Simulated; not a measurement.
# Cu2Te (antifluorite type): from bands to localised orbitals, part 3 of 3

Where do the localised orbitals of Cu2Te (antifluorite type) sit, how far are they spread, and how do the settings change that? Plan: PBE, anion s p, 6×6×6; PBE, anion s p, 4×4×4; PBE, anion p, 6×6×6; PBE, metal d and anion p, 6×6×6; PBE, metal d, 6×6×6; r2SCAN, anion s p, 6×6×6; HSE06, anion s p, 6×6×6; HSE06, anion p, 6×6×6 (level, trial orbitals, Wannier mesh).

Plane waves, PAW; no spin polarisation; no spin-orbit coupling unless a run is so named. The steps go on from the part before.

### 7 r2SCAN, anion s p, 6×6×6

input.yaml reads:

```yaml
crystal:
  lattice:
    - [0.0, 3.0595730744, 3.0595730744]
    - [3.0595730744, 0.0, 3.0595730744]
    - [3.0595730744, 3.0595730744, 0.0]
  atoms:
    - { symbol: Te, position: [0.0, 0.0, 0.0] }
    - { symbol: Cu, position: [0.25, 0.25, 0.25] }
    - { symbol: Cu, position: [0.75, 0.75, 0.75] }
kpoints:
  mp_grid: { grid: [6, 6, 6] }
  band_path:
    path:
      - [[0.0, 0.0, 0.0], [0.5, 4.371639853435e-35, 0.5], [0.625, 0.25, 0.625]]
      - [[0.375, 0.375, 0.75], [0.0, 0.0, 0.0], [0.5, 0.5, 0.5], [0.5, 0.25, 0.75], [0.5, 4.371639853435e-35, 0.5]]
    npoints: 10
hamiltonian:
  xc: r2scan
scf:
  occupations: { method: fermi_dirac, width: 0.02 }
  n_extra_bands: 6
output:
  forces: false
  stress: false
  eigenvalues: true
  wannier:
    kmesh: [6, 6, 6]
    projections: [{ species: Te, l: s, shell: 5 }, { species: Te, l: p, shell: 5 }]
    minimise: true
    write_hr: true
    conv_tol: 1.0e-08
    max_iter: 3000
```

Launch:

```sh
> dft run input.yaml --threads 4 --pin off --max-ram 3686MiB --backend cpu --events-out ev --progress --plain --runs-dir out
```

The program printed (excerpt; [...] marks lines left out):

```text
Warning: RAYON_NUM_THREADS=4 ignored (pool sized by the plan → 4); use --threads N
scf.n_extra_bands = 6 over 27 filled bands (N_el = 54.0): the run solves 33 bands
[...]
Pseudopotentials: kind: paw
Pseudopotential: Te, paw, valence charge 16, recommended cutoff 500 eV (meta_gga), Te.paw
Pseudopotential: Cu, paw, valence charge 19, recommended cutoff 500 eV (meta_gga), Cu.paw
Functional definition: r2SCAN
[...]
Crystal: 3 atoms, lattice volume = 57.281 Å³
[...]
SCF converged after 8 iterations
Free energy (F): -20256.992537 eV
[...]
E sigma→0 (E₀):  -20256.992532 eV
Entropy (-TS):   -0.000010 eV (-0.003 meV/atom)
Fermi energy:    12.980331 eV
[...]
--- Band table (eV; the first three rows and the last of 16) ---
[...]
Wannier search: line search 1 of at most 3000: gauge-dependent spread (as the search counts it) 3.1889750 Å², largest recent change 6.9e-2 Å² and fall left 1.9e-4 Å² against conv_tol 1.0e-8 Å², 0 stops escaped
```

It took 4.5 s on 4 threads of Arm Neoverse V1, shared host; peak memory 0.55 GiB.

wannier.win names the bands that the functions span: 14, combinations of 15-27 (counted from 1; 27 are filled). Combinations are drawn from entangled bands, so such a model needn't follow any one band.

The head of wannier.spreads.toml:

```toml
omega_i_ang2 = 13.555823397421833
omega_d_ang2 = 0.00242317900966674
omega_od_ang2 = 1.8246269037028726
omega_total_ang2 = 15.382873480134371
least_projectability = 0.7849012049639866
b_vectors_match_mmn = true
n_iter = 36
converged = true
rejected_fitted_steps = 0
```

The functions (centres in Å, on-site energies from the top of the filled bands):

```tsv
n	x	y	z	spread (Å²)	on-site (eV)	nearest atoms	distance (Å)
1	-0.369	0.369	0.369	3.846	-6.857	Te1	0.64
2	0.369	-0.369	0.369	3.846	-6.857	Te1	0.64
3	-0.369	-0.369	-0.369	3.846	-6.857	Te1	0.64
4	0.369	0.369	-0.369	3.846	-6.857	Te1	0.64
```

Along the path each interpolated band stays within 0.03, 0.78, 0.88, 0.73 eV of the nearest computed level, from the lowest band up.

### 8 HSE06, anion s p, 6×6×6

input.yaml, as its differences from that of step 7:

```diff
@@ -13,7 +13,11 @@
     path:
-      - [[0.0, 0.0, 0.0], [0.5, 4.371639853435e-35, 0.5], [0.625, 0.25, 0.625]]
-      - [[0.375, 0.375, 0.75], [0.0, 0.0, 0.0], [0.5, 0.5, 0.5], [0.5, 0.25, 0.75], [0.5, 4.371639853435e-35, 0.5]]
-    npoints: 10
+      - [0.0, 0.0, 0.0]
+      - [0.5, 0.0, 0.5]
+      - [0.625, 0.25, 0.625]
+      - [0.375, 0.375, 0.75]
+      - [0.5, 0.5, 0.5]
+      - [0.5, 0.25, 0.75]
+    npoints: 1
 hamiltonian:
-  xc: r2scan
+  xc: hse06
 scf:
```

Launch:

```sh
> dft run input.yaml --threads 4 --pin off --max-ram 3686MiB --backend cpu --events-out ev --progress --plain --runs-dir out
```

The program printed (excerpt; [...] marks lines left out):

```text
Warning: RAYON_NUM_THREADS=4 ignored (pool sized by the plan → 4); use --threads N
scf.n_extra_bands = 6 over 27 filled bands (N_el = 54.0): the run solves 33 bands
[...]
[... 3 set-up lines as earlier in the session ...]
Functional definition: HSE06
[...]
Crystal: 3 atoms, lattice volume = 57.281 Å³
[...]
Free energy (F): -20232.975630 eV
Frozen-core exchange: fock
[...]
E sigma→0 (E₀):  -20232.975630 eV
Fermi energy:    12.824370 eV
[...]
--- Band table (eV; the first three rows and the last of 16) ---
[...]
Wannier search: line search 1 of at most 3000: gauge-dependent spread (as the search counts it) 2.8373776 Å², largest recent change 8.0e-2 Å² and fall left 1.6e-4 Å² against conv_tol 1.0e-8 Å², 0 stops escaped
```

Wall time 3.1 min (4 threads of Arm Neoverse V1, shared host); peak memory 2.1 GiB.

wannier.win names the bands that the functions span: 14, combinations of 15-27 (counted from 1; 27 are filled). Combinations are drawn from entangled bands, so such a model needn't follow any one band.

The head of wannier.spreads.toml:

```toml
omega_i_ang2 = 15.429913009587679
omega_d_ang2 = 0.0021588318666289586
omega_od_ang2 = 1.6884312499321457
omega_total_ang2 = 17.120503091386453
least_projectability = 0.781896592640235
b_vectors_match_mmn = true
n_iter = 57
converged = true
rejected_fitted_steps = 1
```

The functions (centres in Å, on-site energies from the top of the filled bands):

```tsv
n	x	y	z	spread (Å²)	on-site (eV)	nearest atoms	distance (Å)
1	-0.352	-0.352	0.352	4.280	-6.586	Te1	0.61
2	0.352	0.352	0.352	4.280	-6.586	Te1	0.61
3	0.352	-0.352	-0.352	4.280	-6.586	Te1	0.61
4	-0.352	0.352	-0.352	4.280	-6.586	Te1	0.61
```

### 9 HSE06, anion p, 6×6×6

input.yaml, as its differences from that of step 8:

```diff
@@ -31,3 +31,3 @@
     kmesh: [6, 6, 6]
-    projections: [{ species: Te, l: s, shell: 5 }, { species: Te, l: p, shell: 5 }]
+    projections: [{ species: Te, l: p, shell: 5 }]
     minimise: true
@@ -36 +36,5 @@
     max_iter: 3000
+  write_density: true
+  write_potential: true
+  elf: true
+  volumetric_format: npy
```

Launch:

```sh
> dft run input.yaml --threads 4 --pin off --max-ram 3686MiB --backend cpu --events-out ev --progress --plain --runs-dir out
```

The program printed (excerpt; [...] marks lines left out):

```text
Warning: RAYON_NUM_THREADS=4 ignored (pool sized by the plan → 4); use --threads N
scf.n_extra_bands = 6 over 27 filled bands (N_el = 54.0): the run solves 33 bands
[...]
[... 4 set-up lines as earlier in the session ...]
[...]
Crystal: 3 atoms, lattice volume = 57.281 Å³
[...]
Free energy (F): -20232.975630 eV
Frozen-core exchange: fock
[...]
E sigma→0 (E₀):  -20232.975630 eV
Fermi energy:    12.824370 eV
[...]
--- Band table (eV; the first three rows and the last of 16) ---
[...]
Wannier search: line search 1 of at most 3000: gauge-dependent spread (as the search counts it) 0.4139287 Å², largest recent change 4.0e-3 Å² and fall left 1.6e-6 Å² against conv_tol 1.0e-8 Å², 0 stops escaped
```

Wall time 3.1 min (4 threads of Arm Neoverse V1, shared host); peak memory 2.1 GiB.

wannier.win names the bands that the functions span: combinations of 15-27 (counted from 1; 27 are filled). Combinations are drawn from entangled bands, so such a model needn't follow any one band.

The head of wannier.spreads.toml:

```toml
omega_i_ang2 = 16.852670378827654
omega_d_ang2 = 0.000000000000000000004160842131434739
omega_od_ang2 = 0.3019318293377032
omega_total_ang2 = 17.154602208165358
least_projectability = 0.732697099912105
b_vectors_match_mmn = true
n_iter = 27
converged = true
rejected_fitted_steps = 0
```

The functions (centres in Å, on-site energies from the top of the filled bands):

```tsv
n	x	y	z	spread (Å²)	on-site (eV)	nearest atoms	distance (Å)
1	0.000	0.000	0.000	5.718	-4.279	Te1	0.00
2	0.000	0.000	0.000	5.718	-4.279	Te1	0.00
3	0.000	0.000	0.000	5.718	-4.279	Te1	0.00
```

### 10 Comparison

```tsv
run	functions	total spread (Å²)	invariant part (Å²)	mean spread (Å²)	largest miss of a band (eV)	time
PBE, anion s p, 6×6×6	4	15.934	14.076	3.984	0.74	3.8 s
PBE, anion s p, 4×4×4	4	12.886	11.054	3.221	0.70	2.4 s
PBE, anion p, 6×6×6	3	16.050	15.712	5.350	0.76	3.5 s
PBE, metal d and anion p, 6×6×6	13	16.592	15.275	1.276	0.25	4.9 s
PBE, metal d, 6×6×6	10	11.323	11.001	1.132	0.69	3 s
r2SCAN, anion s p, 6×6×6	4	15.383	13.556	3.846	0.88	4.5 s
HSE06, anion s p, 6×6×6	4	17.121	15.430	4.280	not checked	3.1 min
HSE06, anion p, 6×6×6	3	17.155	16.853	5.718	not checked	3.1 min
```

### 11 What came out

This closing draws on all 3 parts.

| quantity | value |
| --- | --- |
| total spread, PBE, anion s p, 6×6×6 | 15.93 Å² over 4 functions |
| total spread, PBE, anion s p, 4×4×4 | 12.89 Å² over 4 functions |
| total spread, PBE, anion p, 6×6×6 | 16.05 Å² over 3 functions |
| total spread, PBE, metal d and anion p, 6×6×6 | 16.59 Å² over 13 functions |
| total spread, PBE, metal d, 6×6×6 | 11.32 Å² over 10 functions |
| total spread, r2SCAN, anion s p, 6×6×6 | 15.38 Å² over 4 functions |
| total spread, HSE06, anion s p, 6×6×6 | 17.12 Å² over 4 functions |
| total spread, HSE06, anion p, 6×6×6 | 17.15 Å² over 3 functions |
| centres of the first set | 0.63 Å from the nearest atom |

With PBE, anion s p, 6×6×6 the 4 functions move off the atoms, with a mean spread of 3.98 Å²; 88 % of the total is gauge invariant. The total spread goes from 12.89 Å² on 4×4×4 to 15.93 Å² on 6×6×6: finite differences in k understate it on coarse meshes, while the largest miss of a band goes from 0.70 to 0.74 eV. On one set and mesh the functional gives 15.93 (PBE), 15.38 (r2SCAN), 17.12 (HSE06) Å².
